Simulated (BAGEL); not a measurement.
**doublet [CH5BO2]+: levels of theory compared**

We compute a comparison of 4 runs (UHF/3-21G, ROHF/6-31G*, ROHF/cc-pVDZ, UHF/cc-pVDZ) of doublet [CH5BO2]+. 

Program for the calculation: BAGEL 1.2.2.

2 further runs of the same task are left out: 2 set aside as unsound or not needed.

### 1 Starting point

The species is [CH5BO2]+ (9 atoms), meant as a doublet with charge +1. SMILES of the parent species: `COBO`. Geometry: relaxed at PBE0-D4/def2-TZVP. This is one conformer, not always the lowest. That shape belongs to the parent species and isn't relaxed for this state.

Bond lengths: C1–O2 1.410 Å, O2–B3 1.356 Å, B3–O4 1.356 Å, C1–H5 1.094 Å, C1–H6 1.092 Å, C1–H7 1.092 Å, B3–H8 1.199 Å, O4–H9 0.962 Å. Some angles: C1–O2–B3 121.7°, O2–B3–O4 119.6°, O2–C1–H5 111.5°, O2–C1–H6 109.2°, O2–C1–H7 109.3°, O2–B3–H8 121.8°, O4–B3–H8 118.6°, B3–O4–H9 112.1°, H5–C1–H6 109.1°, H5–C1–H7 109.0°.

### 2 A single-point energy at UHF/3-21G (density fitting with qzvpp-jkfit) (run 1)

input.json reads:

```json
{ "bagel" : [

{
  "title" : "molecule",
  "basis" : "3-21g",
  "df_basis" : "qzvpp-jkfit",
  "angstrom" : true,
  "geometry" : [
    { "atom" : "C", "xyz" : [    0.281800,    0.801900,   -1.057400 ] },
    { "atom" : "O", "xyz" : [   -0.113500,    0.454800,    0.251000 ] },
    { "atom" : "B", "xyz" : [   -0.134900,   -0.834100,    0.671600 ] },
    { "atom" : "O", "xyz" : [   -0.524600,   -1.118500,    1.938500 ] },
    { "atom" : "H", "xyz" : [    0.568100,   -0.079800,   -1.637600 ] },
    { "atom" : "H", "xyz" : [    1.131400,    1.486400,   -1.006200 ] },
    { "atom" : "H", "xyz" : [   -0.544800,    1.307500,   -1.561700 ] },
    { "atom" : "H", "xyz" : [    0.183900,   -1.738400,   -0.047600 ] },
    { "atom" : "H", "xyz" : [   -0.758900,   -0.326300,    2.432200 ] }
  ]
},
{ "title" : "uhf", "charge" : 1, "nopen" : 1 },
{ "title" : "print", "file" : "orbitals.molden", "orbitals" : true }

]}
```

The run is started by

```bash
BAGEL_NUM_THREADS=1 BAGEL input.json > input.out
```

Standard output:

```text
* using 1 threads per process

  ===============================================================
  ===============================================================

  *** Geometry ***

  { "atom" : "C", "xyz" : [      0.532525,      1.515371,     -1.998196 ] },
  { "atom" : "O", "xyz" : [     -0.214484,      0.859447,      0.474321 ] },
  { "atom" : "B", "xyz" : [     -0.254924,     -1.576221,      1.269140 ] },
  { "atom" : "O", "xyz" : [     -0.991350,     -2.113659,      3.663234 ] },
  { "atom" : "H", "xyz" : [      1.073553,     -0.150800,     -3.094616 ] },
  { "atom" : "H", "xyz" : [      2.138036,      2.808889,     -1.901442 ] },
  { "atom" : "H", "xyz" : [     -1.029523,      2.470817,     -2.951185 ] },
  { "atom" : "H", "xyz" : [      0.347521,     -3.285100,     -0.089951 ] },
  { "atom" : "H", "xyz" : [     -1.434113,     -0.616618,      4.596192 ] },

  Number of auxiliary basis functions:      394

  Since a DF basis is specified, we compute 2- and 3-index integrals:
    o Being stored without compression. Storage requirement is 0.007 GB

  Number of basis functions:       46
  Number of electrons      :       32

    * METHOD: MOLECULE                             0.11

  *** Open-shell HF ***

  === Nuclear Repulsion ===
   115.4389504612

      * DIIS with orbital gradients will be used.

  === UHF iteration (3-21g) ===
      0       -213.52975761          0.05563503           0.04
      1       -213.63986790          0.04009836           0.04
      2       -213.67871842          0.02648193           0.04
      3       -213.70506154          0.00517401           0.04
      4       -213.71325813          0.00339142           0.04
      5       -213.71694651          0.00160554           0.04
[... 25 lines of this table left out ...]
     31       -213.71721419          0.00000001           0.04
     32       -213.71721419          0.00000001           0.04
    * SCF iteration converged.

    * S^2 (UHF) is 0.7823

    * Permanent dipole moment:
           (   -0.229044,    -1.283347,     1.068588) a.u.

    * METHOD: UHF                                  1.27

    * METHOD: PRINT                                0.01

  ===============================================================
```

Wall time 1.5 s (1 thread of Arm Neoverse V1, shared host).

### 3 The energy at ROHF/6-31G(d) (density fitting with qzvpp-jkfit, spherical functions) (run 2)

input.json reads:

```json
{ "bagel": [

{
  "title": "molecule",
  "basis": "6-31gs.json",
  "df_basis": "qzvpp-jkfit",
  "angstrom": true,
  "geometry": [
    { "atom": "C", "xyz": [    0.281800,    0.801900,   -1.057400 ] },
    { "atom": "O", "xyz": [   -0.113500,    0.454800,    0.251000 ] },
    { "atom": "B", "xyz": [   -0.134900,   -0.834100,    0.671600 ] },
    { "atom": "O", "xyz": [   -0.524600,   -1.118500,    1.938500 ] },
    { "atom": "H", "xyz": [    0.568100,   -0.079800,   -1.637600 ] },
    { "atom": "H", "xyz": [    1.131400,    1.486400,   -1.006200 ] },
    { "atom": "H", "xyz": [   -0.544800,    1.307500,   -1.561700 ] },
    { "atom": "H", "xyz": [    0.183900,   -1.738400,   -0.047600 ] },
    { "atom": "H", "xyz": [   -0.758900,   -0.326300,    2.432200 ] }
  ]
},
{ "title": "rohf", "charge": 1, "nopen": 1 },
{ "title": "print", "file": "orbitals.molden", "orbitals": true }

]}
```

The basis set 6-31G* is read from a file made from the Basis Set Exchange's data (not shown).

The run is started by

```bash
BAGEL_NUM_THREADS=1 BAGEL input.json > input.out
```

Standard output:

```text
* using 1 threads per process

  ===============================================================
  ===============================================================

  *** Geometry ***

  { "atom" : "C", "xyz" : [      0.532525,      1.515371,     -1.998196 ] },
  { "atom" : "O", "xyz" : [     -0.214484,      0.859447,      0.474321 ] },
  { "atom" : "B", "xyz" : [     -0.254924,     -1.576221,      1.269140 ] },
  { "atom" : "O", "xyz" : [     -0.991350,     -2.113659,      3.663234 ] },
  { "atom" : "H", "xyz" : [      1.073553,     -0.150800,     -3.094616 ] },
  { "atom" : "H", "xyz" : [      2.138036,      2.808889,     -1.901442 ] },
  { "atom" : "H", "xyz" : [     -1.029523,      2.470817,     -2.951185 ] },
  { "atom" : "H", "xyz" : [      0.347521,     -3.285100,     -0.089951 ] },
  { "atom" : "H", "xyz" : [     -1.434113,     -0.616618,      4.596192 ] },

  Number of auxiliary basis functions:      394

  Since a DF basis is specified, we compute 2- and 3-index integrals:
    o Being stored without compression. Storage requirement is 0.014 GB

  Number of basis functions:       66
  Number of electrons      :       32

    * METHOD: MOLECULE                             0.14

  *** Open-shell HF ***

  === Nuclear Repulsion ===
   115.4389504612

      * DIIS with orbital gradients will be used.

  === ROHF iteration (6-31gs.json) ===
      0       -214.62123012          0.05127459           0.06
      1       -214.75843548          0.03775796           0.06
      2       -214.81661550          0.02500191           0.06
      3       -214.86839768          0.00468230           0.06
      4       -214.87883389          0.00334916           0.06
      5       -214.88624533          0.00196026           0.05
[... 18 lines of this table left out ...]
     24       -214.88959750          0.00000001           0.06
     25       -214.88959750          0.00000001           0.06
    * SCF iteration converged.

    * S^2 (ROHF) is 0.7500

    * Permanent dipole moment:
           (   -0.242246,    -1.273323,     1.104790) a.u.

    * METHOD: ROHF                                 1.60

    * METHOD: PRINT                                0.01

  ===============================================================
```

Run time: 1.9 s. Hardware: 1 thread of Arm Neoverse V1, shared host.

Run 3 isn't shown in full; the table further down has it.

### 4 The energy at UHF/cc-pVDZ (density fitting with qzvpp-jkfit) (run 4)

hf.json reads:

```json
{ "bagel" : [

{
  "title" : "molecule",
  "basis" : "cc-pvdz.json",
  "df_basis" : "qzvpp-jkfit",
  "angstrom" : true,
  "geometry" : [
    { "atom" : "C", "xyz" : [    0.281800,    0.801900,   -1.057400 ] },
    { "atom" : "O", "xyz" : [   -0.113500,    0.454800,    0.251000 ] },
    { "atom" : "B", "xyz" : [   -0.134900,   -0.834100,    0.671600 ] },
    { "atom" : "O", "xyz" : [   -0.524600,   -1.118500,    1.938500 ] },
    { "atom" : "H", "xyz" : [    0.568100,   -0.079800,   -1.637600 ] },
    { "atom" : "H", "xyz" : [    1.131400,    1.486400,   -1.006200 ] },
    { "atom" : "H", "xyz" : [   -0.544800,    1.307500,   -1.561700 ] },
    { "atom" : "H", "xyz" : [    0.183900,   -1.738400,   -0.047600 ] },
    { "atom" : "H", "xyz" : [   -0.758900,   -0.326300,    2.432200 ] }
  ]
},
{ "title" : "uhf", "charge" : 1, "nopen" : 1 },
{ "title" : "print", "file" : "orbitals.molden", "orbitals" : true }

]}
```

The basis set cc-pVDZ is read from a file made from the Basis Set Exchange's data (not shown).

The run is started by

```bash
BAGEL_NUM_THREADS=1 BAGEL hf.json > hf.out
```

Standard output:

```text
* using 1 threads per process

  ===============================================================
  ===============================================================

  *** Geometry ***

  { "atom" : "C", "xyz" : [      0.532525,      1.515371,     -1.998196 ] },
  { "atom" : "O", "xyz" : [     -0.214484,      0.859447,      0.474321 ] },
  { "atom" : "B", "xyz" : [     -0.254924,     -1.576221,      1.269140 ] },
  { "atom" : "O", "xyz" : [     -0.991350,     -2.113659,      3.663234 ] },
  { "atom" : "H", "xyz" : [      1.073553,     -0.150800,     -3.094616 ] },
  { "atom" : "H", "xyz" : [      2.138036,      2.808889,     -1.901442 ] },
  { "atom" : "H", "xyz" : [     -1.029523,      2.470817,     -2.951185 ] },
  { "atom" : "H", "xyz" : [      0.347521,     -3.285100,     -0.089951 ] },
  { "atom" : "H", "xyz" : [     -1.434113,     -0.616618,      4.596192 ] },

  Number of auxiliary basis functions:      394

  Since a DF basis is specified, we compute 2- and 3-index integrals:
    o Being stored without compression. Storage requirement is 0.021 GB

  Number of basis functions:       81
  Number of electrons      :       32

    * METHOD: MOLECULE                             0.16

  *** Open-shell HF ***

  === Nuclear Repulsion ===
   115.4389504612

      * DIIS with orbital gradients will be used.

  === UHF iteration (cc-pvdz.json) ===
      0       -214.63565815          0.03440030           0.07
      1       -214.78660109          0.02743001           0.08
      2       -214.84896356          0.01711291           0.07
      3       -214.89997869          0.00369640           0.07
      4       -214.91100519          0.00247697           0.07
      5       -214.91830252          0.00113260           0.07
[... 23 lines of this table left out ...]
     29       -214.91862148          0.00000002           0.07
     30       -214.91862148          0.00000001           0.07
    * SCF iteration converged.

    * S^2 (UHF) is 0.7720

    * Permanent dipole moment:
           (   -0.230646,    -1.200319,     1.048775) a.u.

    * METHOD: UHF                                  2.40

    * METHOD: PRINT                                0.02

  ===============================================================
```

Run time: 2.7 s. Hardware: 1 thread of Arm Neoverse V1, shared host; peak memory 0.092 GiB.

### 5 All runs side by side

| run | level | energy (Eh) | ⟨S²⟩ | wall time |
| --- | --- | --- | --- | --- |
| 1 | UHF/3-21G (density fitting with qzvpp-jkfit) | -213.717214 | 0.782 | 1.5 s |
| 2 | ROHF/6-31G* (density fitting with qzvpp-jkfit, spherical functions) | -214.889598 | 0.750 | 1.9 s |
| 3 | ROHF/cc-pVDZ (density fitting with qzvpp-jkfit) | -214.912155 | 0.750 | 2.4 s |
| 4 | UHF/cc-pVDZ (density fitting with qzvpp-jkfit) | -214.918621 | 0.772 | 2.7 s |

### 6 What came out

```
           quantity          value
run 4: total energy  -214.91862 Eh
        run 4: ⟨S²⟩          0.772
```

In words: Over the runs the total energy spans 32.692 eV. All runs together took 8.5 s, the longest 2.7 s.
